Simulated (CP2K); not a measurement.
# CH2BBrO (SMILES BrC1BO1) at IPEA1-xTB

Aim: the energy difference between two shapes of CH2BBrO at IPEA1-xTB, from 2 runs. 

The calculation is run with CP2K 2026.2.

## 1. The structure to begin with

The species is CH2BBrO (6 atoms), meant as a singlet with charge 0. SMILES: `BrC1BO1`. The coordinates come from a PBE0-D4/def2-TZVP relaxation.

Bond lengths: Br1–C2 1.916 Å, C2–B3 1.503 Å, C2–O4 1.465 Å, B3–O4 1.336 Å, C2–H5 1.083 Å, B3–H6 1.181 Å. Angles: Br1–C2–B3 121.3°, Br1–C2–O4 115.0°, B3–C2–O4 53.5°, C2–B3–O4 61.8°, C2–O4–B3 64.7°, Br1–C2–H5 110.1°, B3–C2–H5 127.5°, O4–C2–H5 113.7°, C2–B3–H6 159.8°, O4–B3–H6 138.4°.

## 2. Energy and gradient at IPEA1-xTB

Input file run.inp:

```
&global
  project_name run
  run_type ENERGY_FORCE
  print_level MEDIUM
&end global
&force_eval
  method Quickstep
  &dft
    &qs
      method XTB
      eps_default 1.0E-10
      &xtb
        gfn_type TBLITE
        &tblite
          method IPEA1
        &end tblite
        check_atomic_charges F
      &end xtb
    &end qs
    &poisson
      periodic NONE
      poisson_solver ANALYTIC
    &end poisson
    &scf
      scf_guess ATOMIC
      eps_scf 1.0E-06
      max_scf 150
      added_mos 8
      &diagonalization
        algorithm STANDARD
      &end diagonalization
      &mixing
        method DIRECT_P_MIXING
        alpha 0.4
      &end mixing
      &smear ON
        method FERMI_DIRAC
        electronic_temperature [K] 300
      &end smear
    &end scf
    &print
      &moments
        periodic F
        reference COM
        max_moment 1
      &end moments
      &mo ON
        energies T
        occupation_numbers T
        ndigits 6
        &each
          qs_scf 0
        &end each
        add_last NUMERIC
      &end mo
      &hirshfeld OFF
      &end hirshfeld
    &end print
  &end dft
  ! structure
  &subsys
    ! vacuum box
    &cell
      abc 12.8 12.2 12.9
      periodic NONE
    &end cell
    &coord
      Br     7.781000     7.030200     4.994200
      C      6.356600     6.074000     5.846600
      B      5.477400     6.733900     6.872100
      O      5.019000     6.628000     5.622000
      H      6.432600     5.016900     5.625800
      H      5.125600     7.183100     7.905800
    &end coord
  &end subsys
  ! extra output
  &print
    &forces ON
    &end forces
  &end print
&end force_eval
```

Run with:

```console
$ OMP_NUM_THREADS=1 cp2k.psmp -i run.inp > run.out 2>&1
```

What it wrote:

```text
CP2K| version string:                                       CP2K version 2026.2
[...]
 GLOBAL| Method name                                                        CP2K
[...]
 GLOBAL| Run type                                                   ENERGY_FORCE
[...]
                             - Atoms:                                          6
[...]
                             - Spherical basis functions:                     28
[...]
 Number of electrons:                                                         22
[...]
  *** SCF run converged in    15 steps ***
[...]
  Fermi energy:                                                -0.28905479141629
[...]
 TB_DIPOLE| Moment [Debye]          0.51811354      -0.74050020       0.95955852
 TB_DIPOLE| Derivative [a.u.]       0.00000000       0.00000000       0.00000000
[...]
 ENERGY| Total FORCE_EVAL ( QS ) energy [hartree]            -13.720921491579480
 FORCES| Atomic forces [hartree/bohr]
 FORCES|   Atom     x               y               z               |f|
 FORCES|      1 -4.00540338E-03  2.01744349E-03 -4.43921742E-03   6.31030789E-03
 FORCES|      2  2.14819216E-02 -2.09948523E-02 -7.91146755E-04   3.00480065E-02
 FORCES|      3 -2.40620169E-02  1.25700653E-02  4.87256997E-03   2.75813186E-02
 FORCES|      4  6.22644729E-03  6.74611991E-03  1.37216787E-02   1.65094896E-02
 FORCES|      5 -1.17461150E-03  2.65352767E-03 -5.15074723E-03   5.91194708E-03
 FORCES|      6  1.53366289E-03 -2.99230408E-03 -8.21313731E-03   8.87477493E-03
 FORCES| Sum    -1.05818132E-16  7.32920669E-17 -5.03069808E-17
 FORCES| Total atomic force                                       1.38202737E-16
[...]
```

It took 0.28 s on 1 thread of Arm Neoverse V1, shared host.

## 3. The distorted shape at the same level

Input file qs.inp:

```
&GLOBAL
  PROJECT_NAME qs
  RUN_TYPE ENERGY_FORCE
  PRINT_LEVEL MEDIUM
&END GLOBAL

&FORCE_EVAL
  METHOD QUICKSTEP
  &DFT
    CHARGE 0
    MULTIPLICITY 1
    &QS
      METHOD XTB
      EPS_DEFAULT 1.0E-10
      &XTB
        GFN_TYPE TBLITE
        &TBLITE
          METHOD IPEA1
        &END TBLITE
        CHECK_ATOMIC_CHARGES F
      &END XTB
    &END QS
    &POISSON
      PERIODIC NONE
      POISSON_SOLVER ANALYTIC
    &END POISSON
    &SCF
      SCF_GUESS ATOMIC
      EPS_SCF 1.0E-06
      MAX_SCF 150
      ADDED_MOS 8
      &DIAGONALIZATION
        ALGORITHM STANDARD
      &END DIAGONALIZATION
      &MIXING
        METHOD DIRECT_P_MIXING
        ALPHA 0.4
      &END MIXING
      &SMEAR ON
        METHOD FERMI_DIRAC
        ELECTRONIC_TEMPERATURE [K] 300
      &END SMEAR
    &END SCF
    &PRINT
      &MOMENTS
        PERIODIC F
        REFERENCE COM
        MAX_MOMENT 1
      &END MOMENTS
      &MO ON
        ENERGIES T
        OCCUPATION_NUMBERS T
        NDIGITS 6
        &EACH
          QS_SCF 0
        &END EACH
        ADD_LAST NUMERIC
      &END MO
      &HIRSHFELD OFF
      &END HIRSHFELD
    &END PRINT
  &END DFT
  &SUBSYS
    &CELL
      ABC [angstrom] 12.8 12.1 13
      PERIODIC NONE
    &END CELL
    &COORD
      Br     7.814981     6.875093     5.014700
      C      6.365101     6.061775     5.859438
      B      5.520244     6.618644     6.907806
      O      4.985020     6.659410     5.703450
      H      6.487348     4.978761     5.736954
      H      5.066668     7.121239     7.985300
    &END COORD
  &END SUBSYS
  &PRINT
    &FORCES ON
    &END FORCES
  &END PRINT
&END FORCE_EVAL
```

Run with:

```console
$ OMP_NUM_THREADS=1 cp2k.psmp qs.inp > qs.out
```

What it wrote:

```text
CP2K| version string:                                       CP2K version 2026.2
[...]
 GLOBAL| Method name                                                        CP2K
[...]
 GLOBAL| Run type                                                   ENERGY_FORCE
[...]
                             - Atoms:                                          6
[...]
                             - Spherical basis functions:                     28
[...]
 Number of electrons:                                                         22
[...]
  *** SCF run converged in    15 steps ***
[...]
  Fermi energy:                                                -0.29294596190887
[...]
 TB_DIPOLE| Moment [Debye]          0.83114068      -0.83339347       0.74468487
 TB_DIPOLE| Derivative [a.u.]       0.00000000       0.00000000       0.00000000
[...]
 ENERGY| Total FORCE_EVAL ( QS ) energy [hartree]            -13.701837211641653
 FORCES| Atomic forces [hartree/bohr]
 FORCES|   Atom     x               y               z               |f|
 FORCES|      1  1.12386571E-02  1.81120390E-02 -1.48739333E-02   2.59920616E-02
 FORCES|      2  2.30598038E-02 -5.32672568E-02 -1.05181198E-02   5.89897113E-02
 FORCES|      3 -6.67042705E-02  6.60894581E-02  8.69286655E-02   1.27960420E-01
 FORCES|      4  2.44171200E-02 -1.66526675E-02 -8.07500809E-03   3.06384210E-02
 FORCES|      5 -1.47743355E-02  1.03859893E-02 -1.30819187E-02   2.22999183E-02
 FORCES|      6  2.27630250E-02 -2.46675621E-02 -4.03796857E-02   5.25086940E-02
 FORCES| Sum    -1.31838984E-16  5.20417043E-17  2.15105711E-16
 FORCES| Total atomic force                                       2.57604976E-16
[...]
```

Wall time 0.28 s (1 thread of Arm Neoverse V1, shared host).

## 4. Results

At IPEA1-xTB:

| quantity | value |
| --- | --- |
| first shape: total energy | -13.72092 Eh |
| first shape: dipole moment (from atomic charges alone) | 1.32 D |
| first shape: HOMO energy | -11.97 eV |
| first shape: LUMO energy | -6.97 eV |
| first shape: HOMO–LUMO gap | 5.00 eV |
| first shape: largest force on an atom | 1.545 eV/Å |
| distorted shape: total energy | -13.70184 Eh |
| distorted shape: dipole moment (from atomic charges alone) | 1.39 D |
| distorted shape: HOMO energy | -12.10 eV |
| distorted shape: LUMO energy | -7.08 eV |
| distorted shape: HOMO–LUMO gap | 5.02 eV |
| distorted shape: largest force on an atom | 6.580 eV/Å |
| energy change with the atoms displaced | 0.519 eV |

In words: With the atoms displaced the energy rises by 0.52 eV (50.1 kJ/mol). The first shape isn't relaxed at this level, so the change isn't measured from a minimum. The largest force (first shape) is 1.55 eV/Å: the shape isn't a stationary point for this species at this level. The dipole (first shape) comes from point charges on the atoms alone, without atomic dipoles, so it is partial. The dipole (distorted shape) comes from point charges on the atoms alone, without atomic dipoles, so it is partial.
